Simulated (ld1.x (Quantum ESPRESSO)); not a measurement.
# Pseudopotential generation for hafnium: PAW, PBE, part 2 of 2

Task: generate the file, and judge it by its errors in other configurations, its logarithmic derivatives, its ghosts and its cutoff.

ld1.x (Quantum ESPRESSO) 7.5; PBE, scalar-relativistic. The steps go on from the part before.

**3. Configuration tests**

Input file Hf.test.in:

```
 &input
   title='Hf', zed=72., rel=1, dft='PBE', iswitch=2,
   config='[Xe] 4f14 5d2 6s2 6p0'
 /
 &test
   file_pseudo='Hf.UPF', nconf=8,
   configts(1)='4f14 5s2 5p6 5d2 6s2 6p0',
   configts(2)='4f14 5s2 5p6 5d2 6s1 6p0',
   configts(3)='4f14 5s2 5p6 5d2 6s0 6p0',
   configts(4)='4f14 5s2 5p6 5d1 6s0 6p0',
   configts(5)='4f14 5s2 5p6 5d2 6s0 6p1',
   configts(6)='4f14 5s2 5p6 5d2.5 6s1.5 6p0',
   configts(7)='4f13 5s2 5p6 5d3 6s1 6p0',
   configts(8)='4f14 5s2 5p5 5d2 6s2 6p0'
 /
```

Run with:

```console
$ ld1.x < Hf.test.in > Hf.test.out
```

Hf.test.out, the pseudopotential blocks, each with the warnings that came before it:

```text
     ---------------------- Testing the pseudopotential ----------------------

     Hf
     scalar relativistic calculation

     atomic number is 72.00   valence charge is 26.00
     dft =SLA  PW   PBX  PBC   lsd =0 sic =0 latt =0  beta=0.20 tr2=1.0E-14
     mesh =1271 r(mesh) =  99.31870 xmin = -7.00 dx = 0.01250

     n l     nl             e AE (Ry)        e PS (Ry)    De AE-PS (Ry)
     4 3     4F   1(14.00)       -1.23733       -1.23724       -0.00009
     1 0     5S   1( 2.00)       -4.92555       -4.92550       -0.00005
     2 1     5P   1( 6.00)       -2.61460       -2.61456       -0.00005
     3 2     5D   1( 2.00)       -0.19761       -0.19760       -0.00001
     2 0     6S   1( 2.00)       -0.37544       -0.37545        0.00000
     3 1     6P   1( 0.00)       -0.10262       -0.10262        0.00000

     eps = 6.5E-15  iter = 12

     Etot =  -30156.442974 Ry,  -15078.221487 Ha, -410299.308785 eV
     Etotps = -1152.162641 Ry,    -576.081321 Ha,  -15675.971322 eV

     Ekin =    1079.367834 Ry,     539.683917 Ha,   14685.547518 eV
     Encl =   -2198.183684 Ry,   -1099.091842 Ha,  -29907.812635 eV
     Ehrt =     581.809850 Ry,     290.904925 Ha,    7915.926276 eV
     Ecxc =    -615.156641 Ry,    -307.578320 Ha,   -8369.632479 eV
     (Ecc =     -85.233947 Ry,     -42.616974 Ha,   -1159.666932 eV)

     ---------------------- End of pseudopotential test ----------------------

     ---------------------- Testing the pseudopotential ----------------------

     Hf
     [...]
     n l     nl             e AE (Ry)        e PS (Ry)    De AE-PS (Ry)
     4 3     4F   1(14.00)       -1.74661       -1.73581       -0.01081  !
     1 0     5S   1( 2.00)       -5.43473       -5.43339       -0.00134
     2 1     5P   1( 6.00)       -3.12470       -3.12303       -0.00167
     3 2     5D   1( 2.00)       -0.67663       -0.67632       -0.00032
     2 0     6S   1( 1.00)       -0.80664       -0.80807        0.00144
     3 1     6P   1( 0.00)       -0.46737       -0.46870        0.00133

     eps = 9.7E-15  iter = 19

     Etot =  -30155.856735 Ry,  -15077.928367 Ha, -410291.332597 eV
     Etotps = -1151.575548 Ry,    -575.787774 Ha,  -15667.983511 eV
     dEtot_ae =       0.586239 Ry
     dEtot_ps =       0.587093 Ry,   Delta E=      -0.000854 Ry

     [...]
     ---------------------- End of pseudopotential test ----------------------

     ---------------------- Testing the pseudopotential ----------------------

     Hf
     [...]
     n l     nl             e AE (Ry)        e PS (Ry)    De AE-PS (Ry)
     4 3     4F   1(14.00)       -2.34532       -2.31508       -0.03024  !
     1 0     5S   1( 2.00)       -6.03295       -6.02782       -0.00513  !
     2 1     5P   1( 6.00)       -3.72086       -3.71628       -0.00458
     3 2     5D   1( 2.00)       -1.22774       -1.22657       -0.00116
     2 0     6S   1( 0.00)       -1.28626       -1.28963        0.00337
     3 1     6P   1( 0.00)       -0.88327       -0.88880        0.00553  !

     eps = 1.6E-15  iter = 27

     Etot =  -30154.814546 Ry,  -15077.407273 Ha, -410277.152887 eV
     Etotps = -1150.530563 Ry,    -575.265281 Ha,  -15653.765768 eV
     dEtot_ae =       1.628428 Ry
     dEtot_ps =       1.632078 Ry,   Delta E=      -0.003650 Ry

     [...]
     ---------------------- End of pseudopotential test ----------------------

     Warning: n=1, l=0 expected 0 nodes, found 1
     Warning: n=4, l=3 expected 0 nodes, found 1
     ---------------------- Testing the pseudopotential ----------------------

     Hf
     [...]
     n l     nl             e AE (Ry)        e PS (Ry)    De AE-PS (Ry)
     4 3     4F   1(14.00)       -3.24495       -3.21116       -0.03379  !
     1 0     5S   1( 2.00)       -6.92846       -6.91996       -0.00849  !
     2 1     5P   1( 6.00)       -4.59441       -4.58735       -0.00706  !
     3 2     5D   1( 1.00)       -1.99375       -1.99086       -0.00288
     2 0     6S   1( 0.00)       -1.90796       -1.90827        0.00031
     3 1     6P   1( 0.00)       -1.41859       -1.42909        0.01050  !

     eps = 6.4E-16  iter = 38

     Etot =  -30153.212710 Ry,  -15076.606355 Ha, -410255.358809 eV
     Etotps = -1148.930363 Ry,    -574.465182 Ha,  -15631.993939 eV
     dEtot_ae =       3.230264 Ry
     dEtot_ps =       3.232278 Ry,   Delta E=      -0.002014 Ry

     [...]
     ---------------------- End of pseudopotential test ----------------------

     ---------------------- Testing the pseudopotential ----------------------

     Hf
     [...]
     n l     nl             e AE (Ry)        e PS (Ry)    De AE-PS (Ry)
     4 3     4F   1(14.00)       -1.85268       -1.83647       -0.01621  !
     1 0     5S   1( 2.00)       -5.54136       -5.53704       -0.00432
     2 1     5P   1( 6.00)       -3.22982       -3.22546       -0.00436
     3 2     5D   1( 2.00)       -0.76073       -0.75876       -0.00196
     2 0     6S   1( 0.00)       -0.86782       -0.86832        0.00051
     3 1     6P   1( 1.00)       -0.51939       -0.52036        0.00097

     eps = 1.4E-15  iter = 20

     Etot =  -30155.512868 Ry,  -15077.756434 Ha, -410286.654050 eV
     Etotps = -1151.231744 Ry,    -575.615872 Ha,  -15663.305829 eV
     dEtot_ae =       0.930106 Ry
     dEtot_ps =       0.930897 Ry,   Delta E=      -0.000791 Ry

     [...]
     ---------------------- End of pseudopotential test ----------------------

     ---------------------- Testing the pseudopotential ----------------------

     Hf
     [...]
     n l     nl             e AE (Ry)        e PS (Ry)    De AE-PS (Ry)
     4 3     4F   1(14.00)       -1.18260       -1.17703       -0.00557  !
     1 0     5S   1( 2.00)       -4.87017       -4.86978       -0.00039
     2 1     5P   1( 6.00)       -2.56361       -2.56288       -0.00073
     3 2     5D   1( 2.50)       -0.16888       -0.16861       -0.00027
     2 0     6S   1( 1.50)       -0.36016       -0.36085        0.00069
     3 1     6P   1( 0.00)       -0.09728       -0.09757        0.00029

     eps = 5.4E-15  iter = 17

     Etot =  -30156.350724 Ry,  -15078.175362 Ha, -410298.053655 eV
     Etotps = -1152.070000 Ry,    -576.035000 Ha,  -15674.710870 eV
     dEtot_ae =       0.092250 Ry
     dEtot_ps =       0.092641 Ry,   Delta E=      -0.000391 Ry

     [...]
     ---------------------- End of pseudopotential test ----------------------
```

2 tests gave no usable energy difference (4f13 5s2 5p6 5d3 6s1 6p0; 4f14 5s2 5p5 5d2 6s2 6p0); the test run stopped with "negative rho".

Excitation and ionisation energies from 4f14 5s2 5p6 5d2 6s2 6p0, with the error of the potential. A star marks tests that logged a warning.

| valence configuration | charge | ΔE all-electron (eV) | error AE − PS (meV) |
| --- | --- | --- | --- |
| 4f14 5s2 5p6 5d2 6s1 6p0 | +1 | 7.976 | -12 |
| 4f14 5s2 5p6 5d2 6s0 6p0 | +2 | 22.156 | -50 |
| 4f14 5s2 5p6 5d1 6s0 6p0 * | +3 | 43.950 | -27 |
| 4f14 5s2 5p6 5d2 6s0 6p1 | +1 | 12.655 | -11 |
| 4f14 5s2 5p6 5d2.5 6s1.5 6p0 | 0 | 1.255 | -5.3 |

**4. Does it scatter like the atom?**

Taken from the files of the generation run. The phase is arctan(r·u′/u) with u = r·R, unwrapped, with energies in Ry. A pole is an energy at which the radial function vanishes at the test radius. The pseudo phase is shifted by a multiple of π to meet the all-electron one at the reference energy. Levels narrower than the energy grid can be missing from the poles. Left out: s, p, where the overlap operator is not positive , so their phases aren't trusted. The last column is the largest difference on the grid between −1 and +1 Ry.

| channel | radius (bohr) | reference (Ry) | poles AE | poles PS | window around the reference with phases within 0.05 rad (Ry) | largest difference near zero (rad) |
| --- | --- | --- | --- | --- | --- | --- |
| d | 2.35 | -0.20 | 1.12 | 1.12 | below 4.1 | 0.000 |
| f | 2.35 | -1.24 | -1.21 | -1.21 | the whole range | 0.000 |

Phases (rad) along the scan:

| E (Ry) | d AE | d PS | f AE | f PS |
| --- | --- | --- | --- | --- |
| -7.00 | 1.406 | 1.406 | 1.420 | 1.420 |
| -6.48 | 1.399 | 1.399 | 1.415 | 1.415 |
| -5.96 | 1.391 | 1.391 | 1.409 | 1.409 |
| -5.44 | 1.381 | 1.381 | 1.403 | 1.403 |
| -4.92 | 1.370 | 1.370 | 1.396 | 1.396 |
| -4.40 | 1.357 | 1.357 | 1.387 | 1.387 |
| -3.88 | 1.341 | 1.341 | 1.378 | 1.378 |
| -3.36 | 1.320 | 1.320 | 1.367 | 1.367 |
| -2.84 | 1.292 | 1.292 | 1.352 | 1.352 |
| -2.32 | 1.252 | 1.252 | 1.334 | 1.334 |
| -1.80 | 1.188 | 1.187 | 1.305 | 1.305 |
| -1.28 | 1.063 | 1.063 | 0.765 | 0.766 |
| -0.76 | 0.726 | 0.726 | -1.837 | -1.837 |
| -0.24 | -0.466 | -0.466 | -1.890 | -1.890 |
| 0.28 | -1.271 | -1.271 | -1.951 | -1.951 |
| 0.80 | -1.498 | -1.498 | -2.046 | -2.046 |
| 1.32 | -1.605 | -1.605 | -2.218 | -2.219 |
| 1.84 | -1.677 | -1.678 | -2.608 | -2.610 |
| 2.36 | -1.742 | -1.744 | -3.445 | -3.449 |
| 2.88 | -1.815 | -1.818 | -4.125 | -4.127 |
| 3.40 | -1.913 | -1.923 | -4.411 | -4.412 |
| 3.92 | -2.082 | -2.115 | -4.550 | -4.551 |
| 4.44 | -2.451 | -2.584 | -4.633 | -4.634 |
| 4.96 | -3.288 | -3.582 | -4.692 | -4.693 |

**5. Plane-wave convergence, by spherical Bessel functions**

A separate test, outside the generator: the pseudo-atom's Hamiltonian at the reference potential is diagonalised in spherical Bessel functions j_l(qr) that vanish at 20 bohr, with q² up to the cutoff.

No cutoffs are read. The overlap operator is not positive in s, p (lowest eigenvalue -0.309), so the test is not defined there. The ghost test is not conclusive.

**6. What came out**

This closing draws on all 2 parts.

| quantity | value |
| --- | --- |
| cutoffs | not determined |
| bound ghosts | not determined |
| largest test error (AE − PS) | -50 meV, for 4f14 5s2 5p6 5d2 6s0 6p0 (2 tests unsolved) |
| largest phase difference near zero energy, channels read | 0.000 rad |
| lowest eigenvalue of the overlap (Bessel basis) | -0.309 (p) |

What this shows: The overlap operator is not positive definite in s, p, so a plane-wave run would break down once the basis is large enough. By total energies transferability is fair where solved: the largest error is 50 meV on 22.2 eV, for 4f14 5s2 5p6 5d2 6s0 6p0. The test run broke off, so later configurations gave nothing; the verdict rests on few tests. No cutoffs are read. Ghosts could not be judged. Near zero energy the phases of the channels with partial waves that could be evaluated agree within 0.001 rad. These are tests on the free atom; a crystal test is still owed.

The calculation behind this took 3.1 s of wall time on one thread (processor not recorded).
